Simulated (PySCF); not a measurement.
# C7H9ClO (triplet): open-shell or spin-flip excitations

What do calculations give for the open-shell or spin-flip excitations of C7H9ClO (triplet) (`C=C=C=C(C)[C@@H](Cl)CO`)?

Programs: PySCF 2.14.0, with routines of our own; each step states its level. All values are computed. Atoms count from 0.

### Step 1. The system as given

18 atoms, charge 0, multiplicity 3; geometry from: GFN2-xTB.

### Step 2. Open-shell or spin-flip excitations: unrestricted TDDFT B3LYP/def2-SVP

The job: settings as JSON, then the geometry in Å.

```
{"job": {"kind": "uabs", "xc": "B3LYP", "basis": "def2-SVP", "nstates": 10, "tda": false}, "charge": 0, "multiplicity": 3}
C      3.162120     0.241254    -1.569379
C      2.104785     0.130577    -0.754386
C      1.110978     0.032952    -0.004557
C      0.071811    -0.097107     0.859990
C      0.312855    -0.278352     2.326678
C     -1.320340     0.046237     0.408072
Cl    -1.816231     1.845662     0.546965
C     -1.570490    -0.351824    -1.042803
O     -2.913507    -0.231005    -1.407859
H      3.625533     1.195410    -1.756953
H      3.581741    -0.622324    -2.057901
H      1.376203    -0.338491     2.540841
H     -0.113904     0.560088     2.880574
H     -0.173660    -1.189019     2.680097
H     -2.024236    -0.450422     1.078027
H     -1.313380    -1.407974    -1.166761
H     -0.918327     0.244013    -1.698309
H     -3.190710     0.676641    -1.220619
```

Method: unrestricted TDDFT B3LYP/def2-SVP, vertical, gas phase, core orbitals frozen in the response.

Launch:

```bash
OMP_NUM_THREADS=1 python excited_run.py task.json out
```

The driver reads the jobs from task.json and runs them one after another.

The log of the run:

```text
coarse grid: 15896 points
cycle   1  E = -806.8246621503  dE =  1.114e+00  |g| = 5.015e-01  |ddm| = 3.446e+00
cycle   2  E = -806.7089473437  dE =  1.157e-01  |g| = 7.491e-01  |ddm| = 1.679e+00
cycle   3  E = -806.9275226450  dE = -2.186e-01  |g| = 1.046e-01  |ddm| = 1.185e+00
cycle   4  E = -806.9315662255  dE = -4.044e-03  |g| = 5.866e-02  |ddm| = 1.915e-01
cycle   5  E = -806.9332240982  dE = -1.658e-03  |g| = 2.714e-02  |ddm| = 8.675e-02
cycle   6  E = -806.9336495322  dE = -4.254e-04  |g| = 4.916e-03  |ddm| = 3.074e-02
cycle   7  E = -806.9336675482  dE = -1.802e-05  |g| = 2.763e-03  |ddm| = 1.070e-02
cycle   8  E = -806.9336730560  dE = -5.508e-06  |g| = 1.234e-03  |ddm| = 5.581e-03
final grid: 149760 points
cycle   9  E = -807.0540983999  dE = -4.822e-05  |g| = 3.716e-03  |ddm| = 3.415e-02
cycle  10  E = -807.0540948989  dE =  3.501e-06  |g| = 4.547e-03  |ddm| = 1.041e-02
cycle  11  E = -807.0541055781  dE = -1.068e-05  |g| = 1.023e-03  |ddm| = 6.634e-03
cycle  12  E = -807.0541061051  dE = -5.270e-07  |g| = 2.470e-04  |ddm| = 1.283e-03
cycle  13  E = -807.0541061331  dE = -2.802e-08  |g| = 1.144e-04  |ddm| = 3.681e-04
cycle  14  E = -807.0541061397  dE = -6.539e-09  |g| = 2.615e-05  |ddm| = 1.371e-04
cycle  15  E = -807.0541061401  dE = -4.322e-10  |g| = 8.856e-06  |ddm| = 5.227e-05
converged SCF energy = -807.0541061401

Static polarisability (au): isotropic 97.202, principal 68.970 76.426 146.209

<S^2> of the reference = 2.0222 (exact 2.0000)

Excitations
state   eV       nm        f      <S^2>   main configurations
  1   3.6520    339.5   0.00423   2.049   Hb->Lb 0.54, H-1b->L+1b 0.17, H-3b->L+1b 0.10
  2   3.6914    335.9   0.00140   2.041   Hb->Lb 0.33, H-1b->L+1b 0.24, Hb->L+1b 0.15, H-3b->L+1b 0.15
  3   3.8225    324.4   0.01641   2.051   H-1b->Lb 0.64, Ha->La 0.13
  4   3.9268    315.7   0.02218   2.029   Hb->L+1b 0.60, H-1b->L+1b 0.15, H-4b->L+1b 0.15
  5   4.1565    298.3   0.00284   2.072   H-3b->Lb 0.31, H-2b->Lb 0.27, H-4b->Lb 0.16, H-1b->Lb 0.14
  6   4.3124    287.5   0.00544   2.034   H-4b->L+1b 0.41, H-3b->L+1b 0.19, Hb->L+1b 0.18
  7   4.3434    285.5   0.00128   2.063   H-4b->Lb 0.52, H-2b->Lb 0.23, H-1b->Lb 0.09
  8   4.4395    279.3   0.00434   2.094   H-3b->Lb 0.45, H-2b->Lb 0.29, H-4b->Lb 0.19
  9   4.6849    264.6   0.00205   2.034   H-2b->L+1b 0.42, H-1b->L+1b 0.35, H-4b->L+1b 0.13
 10   4.8451    255.9   0.05648   2.037   H-2b->L+1b 0.30, Ha->La 0.27, H-3b->L+1b 0.26
```

Run time: 3.9 min. Hardware: 1 thread of Intel Xeon at 2.50GHz, shared host; peak memory 0.69 GiB.

In short:

| quantity | value |
| --- | --- |
| ⟨S²⟩ | 2.022 |

Löwdin spin populations:

C0 0.62; C1 0.27; C2 0.34; C3 0.54; C4 0.02; C5 0.01; Cl6 0.09; C7 0.01; O8 0.01; H9 0.03; H10 0.03; H11 0.00; H12 0.03; H13 0.02; H14 0.01; H15 0.00; H16 0.00; H17 0.00

### Step 3. Open-shell or spin-flip excitations: unrestricted TDA B3LYP/def2-SVP

The job, as its differences from that of step 2:

```diff
@@ -1,2 +1,2 @@
-{"job": {"kind": "uabs", "xc": "B3LYP", "basis": "def2-SVP", "nstates": 10, "tda": false}, "charge": 0, "multiplicity": 3}
+{"job": {"kind": "uabs", "xc": "B3LYP", "basis": "def2-SVP", "nstates": 10, "tda": true, "scf": {"guess": "vsap", "aux": "def2-universal-jkfit", "fallback": true}}, "charge": 0, "multiplicity": 3}
 C      3.162120     0.241254    -1.569379
```

Method: unrestricted TDA B3LYP/def2-SVP, vertical, gas phase, core orbitals frozen in the response.

The log of the run:

```text
final grid: 149760 points
cycle   1  E = -791.0994611998  dE =  1.378e+01  |g| = 4.108e+00  |ddm| = 2.326e+01
cycle   2  E = -730.8460583820  dE =  6.025e+01  |g| = 9.149e+00  |ddm| = 3.261e+01
cycle   3  E = -790.7439838707  dE = -5.990e+01  |g| = 3.772e+00  |ddm| = 2.416e+01
cycle   4  E = -798.2673763020  dE = -7.523e+00  |g| = 2.845e+00  |ddm| = 1.315e+01
cycle   5  E = -806.0374015717  dE = -7.770e+00  |g| = 1.005e+00  |ddm| = 7.644e+00
cycle   6  E = -805.8780677895  dE =  1.593e-01  |g| = 1.217e+00  |ddm| = 5.025e+00
cycle   7  E = -807.0161584400  dE = -1.138e+00  |g| = 2.322e-01  |ddm| = 1.783e+00
cycle   8  E = -807.0470441929  dE = -3.089e-02  |g| = 1.076e-01  |ddm| = 4.954e-01
cycle   9  E = -807.0508855888  dE = -3.841e-03  |g| = 7.280e-02  |ddm| = 1.997e-01
cycle  10  E = -807.0535806458  dE = -2.695e-03  |g| = 2.544e-02  |ddm| = 9.847e-02
cycle  11  E = -807.0539926670  dE = -4.120e-04  |g| = 1.161e-02  |ddm| = 3.824e-02
cycle  12  E = -807.0540715376  dE = -7.887e-05  |g| = 7.192e-03  |ddm| = 2.527e-02
cycle  13  E = -807.0541082451  dE = -3.671e-05  |g| = 9.970e-04  |ddm| = 1.412e-02
cycle  14  E = -807.0541087431  dE = -4.980e-07  |g| = 6.321e-04  |ddm| = 2.396e-03
cycle  15  E = -807.0541089839  dE = -2.408e-07  |g| = 1.950e-04  |ddm| = 1.002e-03
cycle  16  E = -807.0541090146  dE = -3.070e-08  |g| = 1.059e-04  |ddm| = 3.714e-04
cycle  17  E = -807.0541090233  dE = -8.712e-09  |g| = 4.956e-05  |ddm| = 2.013e-04
cycle  18  E = -807.0541090255  dE = -2.165e-09  |g| = 1.966e-05  |ddm| = 1.195e-04
cycle  19  E = -807.0541090257  dE = -2.044e-10  |g| = 1.023e-05  |ddm| = 3.900e-05
converged SCF energy = -807.0541090257

Static polarisability (au): isotropic 97.202, principal 68.970 76.427 146.209

<S^2> of the reference = 2.0222 (exact 2.0000)

Excitations
state   eV       nm        f      <S^2>   main configurations
  1   3.6808    336.8   0.00485   2.046   Hb->Lb 0.74, H-1b->L+1b 0.09
  2   3.7136    333.9   0.00019   2.038   H-1b->L+1b 0.33, H-3b->L+1b 0.20, Hb->L+1b 0.19, Hb->Lb 0.16
  3   3.9051    317.5   0.01393   2.051   H-1b->Lb 0.71, Ha->La 0.14
  4   3.9805    311.5   0.02373   2.031   Hb->L+1b 0.69, H-1b->L+1b 0.14
  5   4.1960    295.5   0.00408   2.065   H-2b->Lb 0.32, H-3b->Lb 0.30, H-4b->Lb 0.16
  6   4.3588    284.4   0.00164   2.064   H-4b->Lb 0.51, H-2b->Lb 0.31
  7   4.4137    280.9   0.00870   2.027   H-4b->L+1b 0.45, H-3b->L+1b 0.23, Hb->L+1b 0.09, H-1a->L+2a 0.09
  8   4.4617    277.9   0.00517   2.088   H-3b->Lb 0.47, H-2b->Lb 0.23, H-4b->Lb 0.21
  9   4.6958    264.0   0.00233   2.034   H-2b->L+1b 0.44, H-1b->L+1b 0.31, H-4b->L+1b 0.17
 10   4.8640    254.9   0.01638   2.035   H-3b->L+1b 0.38, H-2b->L+1b 0.34, H-4b->L+1b 0.12
```

It took 3.6 min on 1 thread of Intel Xeon at 2.50GHz, shared host; peak memory 0.69 GiB.

In short:

| quantity | value |
| --- | --- |
| ⟨S²⟩ | 2.022 |

### Step 4. Results

| quantity | value |
| --- | --- |
| lowest and brightest state of nearly pure spin, of 10 (step 2, unrestricted TDDFT B3LYP/def2-SVP) | 3.65 eV; 4.85 eV, f = 0.056 |
| lowest and brightest state of nearly pure spin, of 10 (step 3, unrestricted TDA B3LYP/def2-SVP) | 3.68 eV; 3.98 eV, f = 0.024 |

In words: The lowest state of nearly pure spin runs from 3.65 to 3.68 eV over the runs.
